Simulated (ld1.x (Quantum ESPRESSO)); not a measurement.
**Ni: generating and testing an RRKJ potential**

Do these settings give a usable potential? It is generated, then checked for transferability, scattering, ghosts and hardness.

Method: ld1.x (Quantum ESPRESSO) 7.5, PBEsol, scalar-relativistic.

## 1. Settings

The settings as typed:

```
element                 : nickel (Ni, Z = 28)
type                    : norm-conserving RRKJ (Kleinman–Bylander form)
frozen core             : [Ar]
valence charge          : 10
reference configuration : 3d7 4s0 4p0 (charge +3)
partial waves           : 4p (bound, empty): rc 1.75 bohr; 3d (bound): rc 1.10 bohr; 4f channel at 0.4 Ry: rc 1.75 bohr; 4s (bound, empty): rc 1.60 bohr
local potential         : the s channel
core correction         : Bessel-smoothed model core, default radius (core density twice the valence density)
```

The nodes and maxima of the atom's own shells, from an earlier all-electron run, set the scale for the radii.

All-electron outer shells of the reference configuration (PBEsol, scalar-relativistic, ld1.x):

```tsv
shell	level (eV)	outermost node (bohr)	outermost maximum (bohr)
3p	-110.53	0.27	0.65
3d	-47.03	–	0.62
4s	-33.20	0.90	1.88
4p	-25.17	0.96	2.15
4f	-8.42	–	4.45
```

## 2. The generation run

Ni.in reads:

```
 &input
   title='Ni', zed=28., rel=1, dft='PBESOL', iswitch=3,
   config='[Ar] 3d7 4s0 4p0 4f-2',
   nld=4, rlderiv=1.90, eminld=-5.0, emaxld=5.0, deld=0.02
 /
 &inputp
   pseudotype=2, tm=.false., rho0=0.001, lloc=0,
   nlcc=.true., new_core_ps=.true.,
   file_pseudopw='Ni.UPF', file_wfcaegen='ae.wfc', file_wfcncgen='nc.wfc', file_beta='beta', file_chi='chi'
 /
4
4P  2  1   0.00   0.00  1.75  1.75  0.0
3D  3  2   7.00   0.00  1.10  1.10  0.0
4F  4  3  -2.00   0.40  1.75  1.75  0.0
4S  1  0   0.00   0.00  1.60  1.60  0.0
 &test
   configts(1)='3d7 4s0 4p0'
 /
```

Run with:

```
$ ld1.x < Ni.in > Ni.out
```

The output, Ni.out (without the banner and most projector matrices):

```text
     Program LD1 v.7.5
     --------------------------- All-electron run ----------------------------

     Ni
     scalar relativistic calculation

     atomic number is 28.00
     dft =PBESOL   lsd =0 sic =0 latt =0  beta=0.20 tr2=1.0E-14
     Exchange-correlation= PBESOL
                           (   1   4  10   8   0   0   0)
     mesh =1195 r(mesh) =  98.77016 a.u. xmin = -7.00 dx = 0.01250
     1 Ry =  13.60569312 eV, c = 137.03599908

     n l     nl                  e(Ry)          e(Ha)          e(eV)
     1 0     1S 1( 2.00)      -605.9671      -302.9835     -8244.6021
     2 0     2S 1( 2.00)       -75.0553       -37.5276     -1021.1794
     2 1     2P 1( 6.00)       -65.0078       -32.5039      -884.4766
     3 0     3S 1( 2.00)       -11.0431        -5.5216      -150.2493
     3 1     3P 1( 6.00)        -8.1235        -4.0617      -110.5255
     3 2     3D 1( 7.00)        -3.4566        -1.7283       -47.0296
     4 0     4S 1( 0.00)        -2.4399        -1.2200       -33.1968
     4 1     4P 1( 0.00)        -1.8497        -0.9249       -25.1669

     final scf error:  5.5E-15 reached in  39 iterations

     Etot =   -3033.766837 Ry,   -1516.883419 Ha,  -41276.500594 eV

     Ekin =    3075.767490 Ry,    1537.883745 Ha,   41847.948580 eV
     Encl =   -7212.213619 Ry,   -3606.106809 Ha,  -98127.165232 eV
     Eh   =    1224.390518 Ry,     612.195259 Ha,   16658.681649 eV
     Exc  =    -121.711226 Ry,     -60.855613 Ha,   -1655.965592 eV

     normalization and overlap integrals

     s(1S/1S) =  1.000000  <r> =   0.0541  <r2> =    0.0039  r(max) =   0.0353
     s(2S/2S) =  1.000000  <r> =   0.2451  <r2> =    0.0709  r(max) =   0.2055
     s(2P/2P) =  1.000000  <r> =   0.2154  <r2> =    0.0570  r(max) =   0.1641
     s(3S/3S) =  1.000000  <r> =   0.7361  <r2> =    0.6250  r(max) =   0.6410
     s(3P/3P) =  1.000000  <r> =   0.7698  <r2> =    0.6971  r(max) =   0.6491
     s(3D/3D) =  1.000000  <r> =   0.8950  <r2> =    1.0156  r(max) =   0.6174
     s(4S/4S) =  1.000000  <r> =   2.1238  <r2> =    5.0951  r(max) =   1.8782
     s(4P/4P) =  1.000000  <r> =   2.4527  <r2> =    6.8197  r(max) =   2.1550

     ------------------------ End of All-electron run ------------------------

     --------------------- Generating NC pseudopotential ---------------------

      Generating local pot.: lloc=0, matching radius rcloc =   1.6000

      Computing core charge for nlcc:

       r > 0.39 : true rho core
      Core charge pseudized with two Bessel functions
      Integrated core pseudo-charge :  12.71

      Wfc   4P  rcut= 1.764  Estimated cut-off energy=       54.54 Ry
      This function has    0 nodes for 0 < r <    1.764

      Wfc   3D  rcut= 1.097  Estimated cut-off energy=      194.25 Ry
      This function has    0 nodes for 0 < r <    1.097

      Wfc   4F  rcut= 1.764  Estimated cut-off energy=       91.58 Ry
      This function has    0 nodes for 0 < r <    1.764

     ------------------- End of pseudopotential generation -------------------

     [... the all-electron block is printed once more ...]


     Computing logarithmic derivative in   1.88998
     Computing logarithmic derivative in   1.88998
     Computing the partial wave expansion
       no projector for channel:   0
     R is outside the sphere for l=    1 j= 0.00
     R is outside the sphere for l=    2 j= 0.00
     R is outside the sphere for l=    3 j= 0.00

     ---------------------- Testing the pseudopotential ----------------------

     Ni
     scalar relativistic calculation

     atomic number is 28.00   valence charge is 10.00
     dft =PBESOL   lsd =0 sic =0 latt =0  beta=0.20 tr2=1.0E-14
     mesh =1195 r(mesh) =  98.77016 xmin = -7.00 dx = 0.01250

     n l     nl             e AE (Ry)        e PS (Ry)    De AE-PS (Ry)
     3 2     3D   1( 7.00)       -3.45662       -3.45662        0.00000
     1 0     4S   1( 0.00)       -2.43992       -2.43992        0.00000
     2 1     4P   1( 0.00)       -1.84973       -1.84973       -0.00000

     eps = 6.9E-15  iter =  3

     Etot =   -3033.766837 Ry,   -1516.883419 Ha,  -41276.500594 eV
     Etotps =  -109.221437 Ry,     -54.610718 Ha,   -1486.033352 eV

     Ekin =     114.796370 Ry,      57.398185 Ha,    1561.884182 eV
     Encl =     -91.558779 Ry,     -45.779390 Ha,   -1245.720650 eV
     Ehrt =      49.212815 Ry,      24.606408 Ha,     669.574461 eV
     Ecxc =     -53.786027 Ry,     -26.893014 Ha,    -731.796182 eV
     (Ecc =     -37.172090 Ry,     -18.586045 Ha,    -505.752050 eV)
     Epseu=    -127.885816 Ry,     -63.942908 Ha,   -1739.975164 eV

     ---------------------- End of pseudopotential test ----------------------
```

Wall time 2.6 s (1 thread of AMD EPYC 9R45, shared host). This counts the later configuration tests of the new file too.

Partial waves on a coarse radial grid (AE all-electron, PS pseudo):

```
r (bohr)    4p AE   4p PS   3d AE   3d PS
   0.088   0.1787  0.0042  0.0754  0.0146
   0.175   0.1699  0.0162  0.3074  0.1049
   0.262   0.0043  0.0348  0.5723  0.3017
   0.350  -0.1730  0.0588  0.7909  0.5781
   0.438  -0.2924  0.0861  0.9365  0.8567
   0.525  -0.3410  0.1146  1.0132  1.0580
   0.612  -0.3305  0.1435  1.0370  1.1462
   0.700  -0.2767  0.1725  1.0234  1.1304
   0.788  -0.1950  0.2017  0.9853  1.0526
   0.875  -0.0992  0.2313  0.9333  0.9608
   0.962   0.0027  0.2631  0.8736  0.8794
   1.050   0.1058  0.2984  0.8099  0.8101
   1.138   0.2047  0.3378  0.7457  0.7457
   1.225   0.2956  0.3809  0.6836  0.6836
   1.312   0.3781  0.4276  0.6240  0.6240
   1.400   0.4521  0.4770  0.5669  0.5669
   1.487   0.5156  0.5260  0.5139  0.5139
   1.575   0.5701  0.5731  0.4641  0.4641
   1.662   0.6145  0.6149  0.4186  0.4186
   1.750   0.6505  0.6505  0.3763  0.3763
   1.838   0.6781  0.6781  0.3376  0.3376
   1.925   0.6978  0.6978  0.3027  0.3027
   2.012   0.7105  0.7105  0.2711  0.2711
   2.100   0.7172  0.7172  0.2420  0.2420
   2.188   0.7182  0.7182  0.2158  0.2158
   2.275   0.7143  0.7143  0.1925  0.1925
```

## 3. Transferability test

Ni.test.in reads:

```
 &input
   title='Ni', zed=28., rel=1, dft='PBESOL', iswitch=2,
   config='[Ar] 3d7 4s0 4p0 4f-2'
 /
 &test
   file_pseudo='Ni.UPF', nconf=8,
   configts(1)='3d7 4s0 4p0',
   configts(2)='3d8 4s2 4p0',
   configts(3)='3d8 4s1 4p0',
   configts(4)='3d8 4s0 4p0',
   configts(5)='3d9 4s1 4p0',
   configts(6)='3d8 4s1.5 4p0',
   configts(7)='3d8 4s0 4p2',
   configts(8)='3d6 4s0 4p0'
 /
```

Run with:

```
$ ld1.x < Ni.test.in > Ni.test.out
```

Ni.test.out, the pseudopotential blocks, each with the warnings that came before it:

```text
     ---------------------- Testing the pseudopotential ----------------------

     Ni
     scalar relativistic calculation

     atomic number is 28.00   valence charge is 10.00
     dft =PBESOL   lsd =0 sic =0 latt =0  beta=0.20 tr2=1.0E-14
     mesh =1195 r(mesh) =  98.77016 xmin = -7.00 dx = 0.01250

     n l     nl             e AE (Ry)        e PS (Ry)    De AE-PS (Ry)
     3 2     3D   1( 7.00)       -3.45662       -3.45662        0.00000
     1 0     4S   1( 0.00)       -2.43992       -2.43992        0.00000
     2 1     4P   1( 0.00)       -1.84973       -1.84973       -0.00000

     eps = 1.1E-15  iter =  9

     Etot =   -3033.766837 Ry,   -1516.883419 Ha,  -41276.500594 eV
     Etotps =  -109.221438 Ry,     -54.610719 Ha,   -1486.033375 eV

     Ekin =     114.796369 Ry,      57.398185 Ha,    1561.884173 eV
     Encl =     -91.558779 Ry,     -45.779390 Ha,   -1245.720652 eV
     Ehrt =      49.212816 Ry,      24.606408 Ha,     669.574467 eV
     Ecxc =     -53.786027 Ry,     -26.893014 Ha,    -731.796183 eV
     (Ecc =     -37.172090 Ry,     -18.586045 Ha,    -505.752050 eV)
     Epseu=    -127.885817 Ry,     -63.942908 Ha,   -1739.975178 eV

     ---------------------- End of pseudopotential test ----------------------

     ---------------------- Testing the pseudopotential ----------------------

     Ni
     [...]
     n l     nl             e AE (Ry)        e PS (Ry)    De AE-PS (Ry)
     3 2     3D   1( 8.00)       -0.65417       -0.60788       -0.04629  !
     1 0     4S   1( 2.00)       -0.41616       -0.42244        0.00628  !
     2 1     4P   1( 0.00)       -0.08762       -0.08980        0.00217

     eps = 9.3E-15  iter = 17

     Etot =   -3038.473244 Ry,   -1519.236622 Ha,  -41340.534517 eV
     Etotps =  -113.903157 Ry,     -56.951578 Ha,   -1549.731396 eV
     dEtot_ae =      -4.706407 Ry
     dEtot_ps =      -4.681718 Ry,   Delta E=      -0.024688 Ry

     [...]
     ---------------------- End of pseudopotential test ----------------------

     ---------------------- Testing the pseudopotential ----------------------

     Ni
     [...]
     n l     nl             e AE (Ry)        e PS (Ry)    De AE-PS (Ry)
     3 2     3D   1( 8.00)       -1.31961       -1.26377       -0.05584  !
     1 0     4S   1( 1.00)       -0.96845       -0.97654        0.00809  !
     2 1     4P   1( 0.00)       -0.55314       -0.55870        0.00556  !

     eps = 7.2E-15  iter = 13

     Etot =   -3037.787020 Ry,   -1518.893510 Ha,  -41331.197968 eV
     Etotps =  -113.209543 Ry,     -56.604771 Ha,   -1540.294296 eV
     dEtot_ae =      -4.020183 Ry
     dEtot_ps =      -3.988104 Ry,   Delta E=      -0.032079 Ry

     [...]
     ---------------------- End of pseudopotential test ----------------------

     ---------------------- Testing the pseudopotential ----------------------

     Ni
     [...]
     n l     nl             e AE (Ry)        e PS (Ry)    De AE-PS (Ry)
     3 2     3D   1( 8.00)       -2.08291       -2.01294       -0.06997  !
     1 0     4S   1( 0.00)       -1.57641       -1.58416        0.00775  !
     2 1     4P   1( 0.00)       -1.08772       -1.09557        0.00784  !

     eps = 1.1E-15  iter = 10

     Etot =   -3036.518386 Ry,   -1518.259193 Ha,  -41313.937317 eV
     Etotps =  -111.932646 Ry,     -55.966323 Ha,   -1522.921226 eV
     dEtot_ae =      -2.751548 Ry
     dEtot_ps =      -2.711207 Ry,   Delta E=      -0.040341 Ry

     [...]
     ---------------------- End of pseudopotential test ----------------------

     ---------------------- Testing the pseudopotential ----------------------

     Ni
     [...]
     n l     nl             e AE (Ry)        e PS (Ry)    De AE-PS (Ry)
     3 2     3D   1( 9.00)       -0.34286       -0.29277       -0.05009  !
     1 0     4S   1( 1.00)       -0.33024       -0.35143        0.02118  !
     2 1     4P   1( 0.00)       -0.05116       -0.05898        0.00782  !

     eps = 7.4E-15  iter = 15

     Etot =   -3038.591457 Ry,   -1519.295729 Ha,  -41342.142892 eV
     Etotps =  -113.955811 Ry,     -56.977905 Ha,   -1550.447789 eV
     dEtot_ae =      -4.824620 Ry
     dEtot_ps =      -4.734372 Ry,   Delta E=      -0.090248 Ry

     [...]
     ---------------------- End of pseudopotential test ----------------------

     ---------------------- Testing the pseudopotential ----------------------

     Ni
     [...]
     n l     nl             e AE (Ry)        e PS (Ry)    De AE-PS (Ry)
     3 2     3D   1( 8.00)       -0.97270       -0.92232       -0.05038  !
     1 0     4S   1( 1.50)       -0.68330       -0.69069        0.00739  !
     2 1     4P   1( 0.00)       -0.30815       -0.31214        0.00399

     eps = 8.8E-15  iter = 15

     Etot =   -3038.199279 Ry,   -1519.099639 Ha,  -41336.807037 eV
     Etotps =  -113.625729 Ry,     -56.812865 Ha,   -1545.956801 eV
     dEtot_ae =      -4.432442 Ry
     dEtot_ps =      -4.404291 Ry,   Delta E=      -0.028151 Ry

     [...]
     ---------------------- End of pseudopotential test ----------------------

     ---------------------- Testing the pseudopotential ----------------------

     Ni
     [...]
     n l     nl             e AE (Ry)        e PS (Ry)    De AE-PS (Ry)
     3 2     3D   1( 8.00)       -0.91605       -0.85625       -0.05979  !
     1 0     4S   1( 0.00)       -0.57760       -0.58161        0.00401
     2 1     4P   1( 2.00)       -0.20744       -0.20893        0.00149

     eps = 1.1E-15  iter = 21

     Etot =   -3037.771887 Ry,   -1518.885944 Ha,  -41330.992073 eV
     Etotps =  -113.195071 Ry,     -56.597535 Ha,   -1540.097398 eV
     dEtot_ae =      -4.005050 Ry
     dEtot_ps =      -3.973632 Ry,   Delta E=      -0.031417 Ry

     [...]
     ---------------------- End of pseudopotential test ----------------------

     Warning: n=3, l=2 expected 0 nodes, found 1
     ---------------------- Testing the pseudopotential ----------------------

     Ni
     [...]
     n l     nl             e AE (Ry)        e PS (Ry)    De AE-PS (Ry)
     3 2     3D   1( 6.00)       -5.02992       -5.14876        0.11883  !
     1 0     4S   1( 0.00)       -3.40905       -3.42239        0.01334  !
     2 1     4P   1( 0.00)       -2.72761       -2.72280       -0.00481

     eps = 6.1E-18  iter =  9

     Etot =   -3029.539189 Ry,   -1514.769595 Ha,  -41218.980514 eV
     Etotps =  -104.936640 Ry,     -52.468320 Ha,   -1427.735714 eV
     dEtot_ae =       4.227648 Ry
     dEtot_ps =       4.284799 Ry,   Delta E=      -0.057151 Ry

     [...]
     ---------------------- End of pseudopotential test ----------------------
```

The tests as a table, with energies relative to 3d7 4s0 4p0. A star marks tests that logged a warning.

```csv
valence configuration,charge,ΔE all-electron (eV),error AE − PS (meV)
3d8 4s2 4p0,0,-64.034,-336
3d8 4s1 4p0,+1,-54.697,-436
3d8 4s0 4p0,+2,-37.437,-549
3d9 4s1 4p0,0,-65.642,-1228
3d8 4s1.5 4p0,+0.5,-60.306,-383
3d8 4s0 4p2,0,-54.491,-427
3d6 4s0 4p0 *,+4,57.520,-778
```

## 4. Scattering by logarithmic derivatives

Taken from the files of the generation run. The phase is arctan(r·u′/u) with u = r·R, unwrapped, with energies in Ry. A pole is an energy at which the radial function vanishes at the test radius. The pseudo phase is shifted by a multiple of π to meet the all-electron one at the reference energy. Levels narrower than the energy grid can be missing from the poles. The last column is the largest difference on the grid between −1 and +1 Ry.

```tsv
channel	radius (bohr)	reference (Ry)	poles AE	poles PS	window around the reference with phases within 0.05 rad (Ry)	largest difference near zero (rad)
s	1.89	-2.44	2.37	1.26	below 0.7	0.058
p	1.89	-1.85	3.83	4.92	the whole range	0.019
d	1.89	-3.46	-3.15	-3.13	-3.7 to -1.9	0.967
f	1.89	0.40	none	none	the whole range	0.001
```

Phases (rad) along the scan:

```
E (Ry)    d AE    d PS    s AE    s PS
 -5.00   1.222   1.237   1.155   1.144
 -4.48   1.140   1.161   1.085   1.075
 -3.96   0.854   0.893   0.981   0.970
 -3.44  -1.213  -1.213   0.807   0.798
 -2.92  -1.674  -1.657   0.492   0.488
 -2.40  -1.792  -1.760  -0.047  -0.047
 -1.88  -1.870  -1.820  -0.633  -0.641
 -1.36  -1.947  -1.871  -1.003  -1.021
 -0.84  -2.045  -1.923  -1.206  -1.231
 -0.32  -2.190  -1.984  -1.326  -1.359
  0.20  -2.438  -2.062  -1.405  -1.446
  0.72  -2.893  -2.170  -1.461  -1.512
  1.24  -3.528  -2.329  -1.503  -1.569
  1.76  -4.004  -2.577  -1.538  -1.625
  2.28  -4.264  -2.954  -1.566  -1.689
  2.80  -4.411  -3.415  -1.592  -1.780
  3.32  -4.503  -3.809  -1.615  -1.952
  3.84  -4.567  -4.071  -1.637  -2.486
  4.36  -4.614  -4.237  -1.659  -3.826
  4.88  -4.652  -4.348  -1.682  -4.328
```

## 5. Cutoff and ghost test in a Bessel basis

A separate test, outside the generator: the pseudo-atom's Hamiltonian at the reference potential is diagonalised in spherical Bessel functions j_l(qr) that vanish at 20 bohr, with q² up to the cutoff.

All-electron valence levels (Ry): 4p -1.8497, 3d -3.4566, 4s -2.4399. The lowest levels of each channel (Ry) by cutoff; the last column sums, over occupied levels, occupation times the distance from the level at 400 Ry. A positive value at high cutoff is not a bound level.

```
cutoff (Ry)       p #1     p #2     d #1     f #1     s #1  Σ f·Δε (mRy)
          8    -6.2212  -1.8315  -1.1992  -0.6149  -2.4044       15802.6
         15   -54.7160  -1.8337  -1.2038  -0.6175  -2.4133       15770.2
         25   -90.4744  -1.8438  -1.2120  -0.6183  -2.4321       15712.6
         35   -92.0995  -1.8492  -1.2579  -0.6186  -2.4371       15391.2
         50   -95.1298  -1.8497  -1.6478  -0.6186  -2.4386       12662.2
         70   -96.6155  -1.8498  -2.6609  -0.6186  -2.4396        5570.7
        100   -98.9587  -1.8498  -3.3460  -0.6186  -2.4398         775.0
        120   -99.6825  -1.8498  -3.4396  -0.6186  -2.4399         119.8
        140   -99.8756  -1.8498  -3.4555  -0.6186  -2.4399           8.5
        180  -100.1372  -1.8498  -3.4563  -0.6186  -2.4399           2.5
        200  -100.1541  -1.8498  -3.4566  -0.6186  -2.4399           0.8
        260  -100.2220  -1.8498  -3.4566  -0.6186  -2.4399           0.3
        400  -100.2421  -1.8498  -3.4567  -0.6186  -2.4399           0.0
```

The sum stays within 10 mRy from 140 Ry and within 1 mRy from 200 Ry. The sum leaves out empty levels, which can need more. Ghost test: ghost state, bound below the all-electron valence or empty levels of the same l: p at -1363.9 eV.

## 6. Results

| quantity | value |
| --- | --- |
| cutoffs for 10 and 1 mRy, occupied levels | 140 Ry and 200 Ry |
| bound ghosts | p at -1363.86 eV |
| largest test error (AE − PS) | -1228 meV, for 3d9 4s1 4p0 |
| largest phase difference near zero energy, channels read | 0.967 rad |

What this shows: A bound ghost (p) makes it unfit for use: electrons can fall into a state that the atom doesn't have. The worst unpolarised test, 3d9 4s1 4p0, is off by 1228 meV on 65.6 eV; by total energies transferability rates as poor. The potential is very hard: the looser tolerance needs 140 Ry. Near zero energy the largest phase difference among the channels read is 0.97 rad, in the d channel. In the s channel the atom's pole at 2.37 Ry sits lower, at 1.26 Ry, in the pseudo curve. All of this concerns the isolated atom, not yet a solid.
